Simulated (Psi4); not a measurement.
**PBE/def2-TZVP (core potential, sweep point 3) run of SnCl2 (SMILES [Cl][Sn][Cl])**

What is the vertical singlet–triplet gap of SnCl2 at PBE/def2-TZVP (core potential, sweep point 3)? The job is set up through a Python script.

Program for the calculation: Psi4 1.11.

### 1 Starting point

SnCl2 has 3 atoms, charge 0, and is taken as a singlet. SMILES: `[Cl][Sn][Cl]`. The shape is that of a PBE0-D4/def2-TZVP optimisation.

Bond lengths: Cl1–Sn2 2.363 Å, Sn2–Cl3 2.363 Å. Angles: Cl1–Sn2–Cl3 98.4°.

### 2 A single-point energy at PBE/def2-TZVP (core potential, sweep point 3)

The input, job.py:

```python
import psi4

psi4.set_memory(1600000000)
psi4.set_num_threads(1)
psi4.set_output_file('output.dat', False)

mol = psi4.geometry("""
0 1
Cl     1.154200     1.220700     0.756000
Sn    -0.796900     0.518900    -0.376600
Cl    -0.368200    -1.804500    -0.392600
symmetry c1
""")

psi4.set_options({
    'puream': True,
    'scf_type': 'pk',
    'dft_radial_points': 99,
    'dft_spherical_points': 590,
})

e_tot = psi4.energy('pbe/def2-TZVP', molecule=mol)
print('E =', round(e_tot, 9))
```

Command:

```
python job.py
```

output.dat:

```text
[...]
    !!!  WARNING: ECP capability is in beta. Please check occupations closely.  !!!
[...]
  Running in c1 symmetry.
[...]
  Nuclear repulsion =  210.297974598311555
[...]
  Multiplicity = 1
[...]
  Nalpha       = 28
  Nbeta        = 28
[...]
    Number of basis functions: 124
[...]
 WARNING: Atomic UHF is not converging! Try casting from a smaller basis or call Rob at CCMST.
   -------------------------
[...]
   @RKS iter   1: -1134.18428475724045   -9.37901e-01   6.74913e-03 ADIIS/DIIS
[...]
   @RKS iter  10: -1134.47274113029425   -1.15008e-08   1.28128e-07 DIIS
[...]
    Orbital Energies [Eh]
    ---------------------
    Doubly Occupied:
       1A   -100.643893     2A   -100.643889     3A     -9.158503
       4A     -9.158498     5A     -6.977600     6A     -6.977596
       7A     -6.974562     8A     -6.974559     9A     -6.972854
      10A     -6.972850    11A     -4.937207    12A     -3.322255
      13A     -3.315653    14A     -3.313687    15A     -0.984473
      16A     -0.981362    17A     -0.979634    18A     -0.979569
      19A     -0.974377    20A     -0.735456    21A     -0.718883
      22A     -0.446698    23A     -0.331187    24A     -0.300939
      25A     -0.299293    26A     -0.281788    27A     -0.270344
      28A     -0.255425
[...]
  @RKS Final Energy: -1134.47274113029425
   => Energetics <=
    Nuclear Repulsion Energy =            210.2979745983115549
    One-Electron Energy =               -2067.4849378341041302
    Two-Electron Energy =                 796.9301539399732519
    DFT Exchange-Correlation Energy =     -74.2159318344749579
    Empirical Dispersion Energy =           0.0000000000000000
    VV10 Nonlocal Energy =                  0.0000000000000000
    Total Energy =                      -1134.4727411302942528
[...]
 Multipole Moments:
 ------------------------------------------------------------------------------------
     Multipole            Electronic (a.u.)      Nuclear  (a.u.)        Total (a.u.)
 ------------------------------------------------------------------------------------
 L = 1.  Multiply by 2.5417464519 to convert [e a0] to [Debye]
 Dipole X            :        -34.1711713           33.1509764           -1.0201949
 Dipole Y            :         21.2079502          -20.5747249            0.6332253
 Dipole Z            :          0.0000004           -0.0000000            0.0000004
 Magnitude           :                                                    1.2007381
[...]
```

The script printed:

```text
E = -1134.47274113
```

Run time: 11 s. Hardware: 1 thread of Intel Xeon Platinum 8488C (Sapphire Rapids), shared host; peak memory 0.79 GiB.

### 3 The triplet at the same level

The input, calc.py:

```python
import psi4

psi4.set_memory('1600 MB')
psi4.set_num_threads(1)
psi4.set_output_file('run.log', False)

mol = psi4.geometry("""
0 3
Cl     1.154200     1.220700     0.756000
Sn    -0.796900     0.518900    -0.376600
Cl    -0.368200    -1.804500    -0.392600
symmetry c1
""")

psi4.set_options({
    'basis': 'def2-TZVP',
    'reference': 'uks',
    'puream': True,
    'scf_type': 'pk',
    'dft_radial_points': 99,
    'dft_spherical_points': 590,
    'maxiter': 150,
})

result = psi4.energy("pbe")
print(f'total energy {result:.8f} hartree = {result * 27.211386:.5f} eV')
```

Command:

```
python calc.py
```

run.log:

```text
[...]
    !!!  WARNING: ECP capability is in beta. Please check occupations closely.  !!!
[...]
  Running in c1 symmetry.
[...]
  Nuclear repulsion =  210.297974598311555
[...]
  Multiplicity = 3
[...]
  Nalpha       = 29
  Nbeta        = 27
[...]
    Number of basis functions: 124
[...]
 WARNING: Atomic UHF is not converging! Try casting from a smaller basis or call Rob at CCMST.
   -------------------------
[...]
   @UKS iter   1: -1133.90734197406528   -6.60958e-01   7.48332e-03 DIIS/ADIIS
[...]
   @UKS iter  11: -1134.36594805496861   -2.03838e-08   4.12383e-07 DIIS
[...]
   @S^2 Observed:                2.002539657E+00
[...]
    Orbital Energies [Eh]
    ---------------------
    Alpha Occupied:
       1A   -100.671778     2A   -100.671774     3A     -9.185104
       4A     -9.185098     5A     -7.008644     6A     -7.008639
       7A     -6.999077     8A     -6.999071     9A     -6.998586
      10A     -6.998581    11A     -4.938441    12A     -3.320895
      13A     -3.319560    14A     -3.315067    15A     -0.989647
      16A     -0.984134    17A     -0.980010    18A     -0.979978
      19A     -0.978974    20A     -0.759157    21A     -0.744029
      22A     -0.464618    23A     -0.359185    24A     -0.320730
      25A     -0.313456    26A     -0.297363    27A     -0.290401
      28A     -0.287243    29A     -0.153637
    Alpha Virtual:
[...]
  @UKS Final Energy: -1134.36594805496861
   => Energetics <=
    Nuclear Repulsion Energy =            210.2979745983115549
    One-Electron Energy =               -2066.6200906596700406
    Two-Electron Energy =                 796.1417178488194395
    DFT Exchange-Correlation Energy =     -74.1855498424296940
    Empirical Dispersion Energy =           0.0000000000000000
    VV10 Nonlocal Energy =                  0.0000000000000000
    Total Energy =                      -1134.3659480549686123
[...]
 Multipole Moments:
 ------------------------------------------------------------------------------------
     Multipole            Electronic (a.u.)      Nuclear  (a.u.)        Total (a.u.)
 ------------------------------------------------------------------------------------
 L = 1.  Multiply by 2.5417464519 to convert [e a0] to [Debye]
 Dipole X            :        -33.8470405           33.1509764           -0.6960641
 Dipole Y            :         21.0066660          -20.5747249            0.4319412
 Dipole Z            :          0.0000005           -0.0000000            0.0000005
 Magnitude           :                                                    0.8191937
[...]
```

The script printed:

```text
total energy -1134.36594805 hartree = -30867.66968 eV
```

Run time: 15 s. Hardware: 1 thread of Intel Xeon Platinum 8488C (Sapphire Rapids), shared host; peak memory 0.79 GiB.

### 4 Outcome

At PBE/def2-TZVP (core potential, sweep point 3):

```
                                        quantity           value
                           singlet: total energy  -1134.47274 Eh
                          singlet: dipole moment          3.05 D
                            singlet: HOMO energy        -6.95 eV
                            singlet: LUMO energy        -3.76 eV
                          singlet: HOMO–LUMO gap         3.19 eV
                           triplet: total energy  -1134.36595 Eh
                          triplet: dipole moment          2.08 D
     triplet: HOMO energy (highest over α and β)        -4.18 eV
                                   triplet: ⟨S²⟩           2.003
vertical energy of the triplet above the singlet        2.906 eV
```

**Reading.** At this shape the triplet lies 2.91 eV (67 kcal/mol) above the singlet.
